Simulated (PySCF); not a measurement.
# C5H14N2: runs on many settings, part 4 of 4

PySCF 2.14.0. Atoms count from 0.

### 6 Shielding tensors: PBE0/pcSseg-1

The job: settings as JSON, then the geometry in Å.

```
{"job": {"kind": "nmr", "xc": "PBE0", "basis": "pcSseg-1", "pop": true}, "charge": 0, "multiplicity": 1}
C     -2.109489     1.520032     0.154210
C     -1.136794     0.617711     0.907008
N     -0.210220    -0.058596     0.012322
C     -0.875448    -1.063535    -0.792112
C      0.937060    -0.610834     0.716961
C      2.129304    -0.811199    -0.235586
N      2.469601     0.373695    -0.999561
H     -2.863183     0.945828    -0.377655
H     -2.618752     2.173466     0.858408
H     -1.565105     2.131197    -0.560985
H     -0.544300     1.242794     1.580788
H     -1.702300    -0.101678     1.526490
H     -1.666379    -0.597613    -1.374536
H     -0.163883    -1.506377    -1.485031
H     -1.313801    -1.867312    -0.178275
H      0.697621    -1.564086     1.219825
H      1.237688     0.107180     1.485922
H      1.918599    -1.612251    -0.948093
H      3.002296    -1.109670     0.351354
H      2.730670     1.124981    -0.367549
H      1.637896     0.683211    -1.494378
```

Level: GIAO PBE0/pcSseg-1 NMR shielding, non-relativistic, gas phase.

Output:

```text
coarse grid: 16240 points
cycle   1  E = -307.9415439319  dE =  5.802e-01  |g| = 4.565e-01  |ddm| = 3.777e+00
cycle   2  E = -307.9312130421  dE =  1.033e-02  |g| = 5.207e-01  |ddm| = 9.389e-01
cycle   3  E = -307.9947021552  dE = -6.349e-02  |g| = 5.613e-02  |ddm| = 5.132e-01
cycle   4  E = -307.9951777430  dE = -4.756e-04  |g| = 2.669e-02  |ddm| = 5.674e-02
cycle   5  E = -307.9953188623  dE = -1.411e-04  |g| = 5.883e-03  |ddm| = 2.354e-02
cycle   6  E = -307.9953250075  dE = -6.145e-06  |g| = 1.899e-03  |ddm| = 5.388e-03
final grid: 153232 points
cycle   7  E = -308.0343212210  dE = -5.066e-05  |g| = 9.843e-03  |ddm| = 3.123e-02
cycle   8  E = -308.0343138965  dE =  7.325e-06  |g| = 1.145e-02  |ddm| = 1.743e-02
cycle   9  E = -308.0343446570  dE = -3.076e-05  |g| = 6.833e-04  |ddm| = 9.278e-03
cycle  10  E = -308.0343447437  dE = -8.668e-08  |g| = 2.586e-04  |ddm| = 6.943e-04
cycle  11  E = -308.0343447575  dE = -1.380e-08  |g| = 3.886e-05  |ddm| = 2.075e-04
cycle  12  E = -308.0343447577  dE = -2.934e-10  |g| = 1.141e-05  |ddm| = 4.321e-05
converged SCF energy = -308.0343447577

GIAO shielding tensors (ppm)
atom      isotropic    diamagn.    paramagn.     s11        s22        s33       span
  0 C      170.196     247.170     -76.974    151.593    171.495    187.501     35.908
  1 C      128.676     247.183    -118.508    103.977    111.922    170.127     66.150
  2 N      215.384     325.034    -109.650    184.290    211.783    250.079     65.790
  3 C      149.204     249.149     -99.945    113.747    147.249    186.616     72.869
  4 C      118.024     248.581    -130.557     99.466    106.910    147.697     48.231
  5 C      142.726     245.821    -103.095    118.962    142.787    166.428     47.466
  6 N      233.735     319.557     -85.823    204.938    227.892    268.374     63.436
  7 H       30.329      30.354      -0.026     25.631     29.540     35.814     10.183
  8 H       30.597      28.276       2.321     26.232     27.610     37.948     11.716
  9 H       30.649      30.821      -0.172     26.436     29.333     36.179      9.742
 10 H       29.284      33.141      -3.857     23.952     29.509     34.391     10.439
 11 H       29.403      31.694      -2.291     24.959     29.079     34.172      9.213
 12 H       29.230      32.594      -3.364     24.121     28.386     35.182     11.061
 13 H       29.221      32.529      -3.308     23.851     28.664     35.149     11.298
 14 H       30.534      31.499      -0.965     27.055     27.228     37.320     10.266
 15 H       29.495      32.549      -3.054     25.791     28.857     33.837      8.046
 16 H       29.577      33.840      -4.264     24.761     29.112     34.857     10.096
 17 H       28.836      30.665      -1.829     24.061     28.542     33.906      9.845
 18 H       29.128      29.234      -0.106     23.929     28.054     35.402     11.473
 19 H       31.922      33.123      -1.201     26.281     27.987     41.498     15.217
 20 H       29.972      34.781      -4.808     22.076     30.058     37.784     15.708
```

Wall time 39 s (1 thread of Intel Xeon Platinum 8559C, shared host); peak memory 1 GiB.

The references, computed at this level on geometries of the same kind, shield at (ppm): 1H TMS 31.72, 13C TMS 186.9, 15N NH3 267.7. Their shielding less the atom's gives the shift. The references are single molecules in the gas phase, so shifts against H2O, NH3, PH3, H3PO4 or CFCl3 are not on the usual liquid scales and can be off by tens of ppm. Atoms listed in one row are averaged.

```
        atoms                              environment  σ (ppm)  δ (ppm)  δ scaled to CDCl3
           C4                      sp3 CH2 bonded to N    118.0     68.9               65.3
           C1                      sp3 CH2 bonded to N    128.7     58.2               54.9
           C5                      sp3 CH2 bonded to N    142.7     44.2               41.2
           C3                methyl carbon bonded to N    149.2     37.7               34.9
           C0                            methyl carbon    170.2     16.7               14.4
     H17, H18       hydrogen on an sp3 CH2 bonded to N    28.98     2.73               2.68
     H10, H11       hydrogen on an sp3 CH2 bonded to N    29.34     2.37               2.34
     H15, H16       hydrogen on an sp3 CH2 bonded to N    29.54     2.18               2.16
H12, H13, H14  hydrogen on a methyl carbon bonded to N    29.66     2.06               2.04
   H7, H8, H9              hydrogen on a methyl carbon    30.52     1.19               1.23
     H19, H20            hydrogen on an amine nitrogen    30.95     0.77                  –
           N2                           amine nitrogen    215.4     52.3                  –
           N6                           amine nitrogen    233.7     34.0                  –
```

The scaled column applies a straight-line fit of computed shieldings to shifts measured in CDCl3 (root-mean-square error 0.16 ppm for H, 1.9 ppm for C).

The run also stored atomic charges by several schemes (e):

```
atoms  Mulliken    IAO  Hirshfeld  ESP fit
   C0     -0.27  -0.42      -0.12    -0.34
   C1     -0.07  -0.14      -0.02     0.10
   N2     -0.61  -0.26      -0.09    -0.08
   C3     -0.09  -0.31      -0.07    -0.59
   C4     -0.06  -0.17      -0.03    -0.53
   C5     -0.06  -0.15      -0.03     0.39
   N6     -0.44  -0.57      -0.25    -1.02
```

Mayer bond orders: C0–C1 1.06, C1–N2 0.97, N2–C3 0.96, N2–C4 0.96, C4–C5 1.02, C5–N6 1.05.

The fields below are evaluated on a grid from the run's orbitals.

Frontier orbitals at PBE0/pcSseg-1, with the share of their density that lies nearest to each atom:

| orbital | energy (eV) | lies on |
| --- | --- | --- |
| HOMO | -6.29 | N2 58 %; H11, H14, H15 about 7 % each |
| LUMO | 1.32 | H10, H16, H19 about 9 % each; 4 H atoms about 6 % each |

ELF in a plane through or near 5 of the atoms.

Ten even steps from ' ' (0.00) to '@' (1.00):
```
                                                        
                                                        
                                                        
                                                        
              ++%%%%**                                  
            ..##@@@@%%..          ..--::                
          ::==##@@@@**..          ##@@%%==....          
        ..++##%%==****--    ..  ..%%@@@@##--::..        
        ..**%%%%++--%%++  ::**..  ##@@@@**--..          
          ::==****++==....##%%++  ..++**####--          
              ..::..    ..****--    ::%%@@@@%%::        
            ..++##++      ..::--==::  **@@@@@@--        
            **@@@@++  ==%%##++%%@@@@::  **%%**          
            ==@@##....@@@@@@##@@@@@@%%    ..            
                    ==@@@@@@++**@@@@%%                  
                    ::%%@@##....--==::                  
                        ..                              
                                                        
                                                        
                                                        
```
The map spans 11.8 Å across and 9.5 Å up, centred on the molecule. Atoms in the plane (x, y in Å): N6 (-2.3, 0.9), H9 (2.1, 1.1), H12 (1.2, -1.6), H13 (-0.6, -1.9), H19 (-2.2, 1.9).

On the surface of density 0.002 e/bohr³ the electrostatic potential runs from -1.91 V near N6 to 1.01 V near H19.

### 7 Run by run: spin-spin couplings

Couplings (Hz), each a mean over the pairs like the one named, with basis size and wall time:

| run | C5–H17 | C3–H12 | C1–H10 | C4–H15 | C0–H7 | C0–C1 | C4–C5 | functions | time |
| --- | --- | --- | --- | --- | --- | --- | --- | --- | --- |
| OPBE/pcSseg-0 | 131.7 | 126.8 | 124.8 | 123.1 | 119.6 | 60.5 | 55.5 | 91 | 16 s |
| PBE0/ANO-RCC-VDZP | 109.7 | 110.5 | 110.3 | 109.2 | 101.1 | 79.3 | 74.5 | 168 | 55 s |
| LDA/6-311G** | 97.4 | 94.3 | 94.4 | 93.8 | 91.0 | 19.4 | 16.3 | 210 | 31 s |

### 8 Summary of results

This closing draws on all 4 parts.

```
                                                              quantity                                            value
                         largest coupling of the table (OPBE/pcSseg-0)                         1J(C,H) C5–H17, 131.7 Hz
                                13C shifts against TMS (PBE0/pcSseg-1)                 68.9, 58.2, 44.2, 37.7, 16.7 ppm
1H shifts against TMS (PBE0/pcSseg-1, means over atoms taken as alike)           2.73, 2.37, 2.18, 2.06, 1.19, 0.77 ppm
                                15N shifts against NH3 (PBE0/pcSseg-1)                                   52.3, 34.0 ppm
                                 surface potential, least and greatest                               -1.91 V and 1.01 V
                              range of J(C5,H17), mean over like pairs                                 97.4 to 131.7 Hz
                                         property runs in this session  5, of which 0 failed and 1 gave unsound results
```

Single values in the summary come from the first run of each kind that ended normally (OPBE/pcSseg-0; PBE0/pcSseg-1), which need not be the best level. Of the pairs tabulated at OPBE/pcSseg-0, C5–H17 (mean over like pairs) couples most strongly (131.7 Hz; Fermi contact 129.7 Hz). Couplings across rotatable bonds belong to this one conformer; where others are populated, the observed values are averages. At PBE0/pcSseg-1: Shielding is most anisotropic at C3 (span 73 ppm, paramagnetic term -100 ppm). The coupling C5–H17, as a mean over pairs of its kind, runs from 97.4 Hz (LDA/6-311G**) to 131.7 Hz (OPBE/pcSseg-0). Couplings from bases without tight functions are rough.
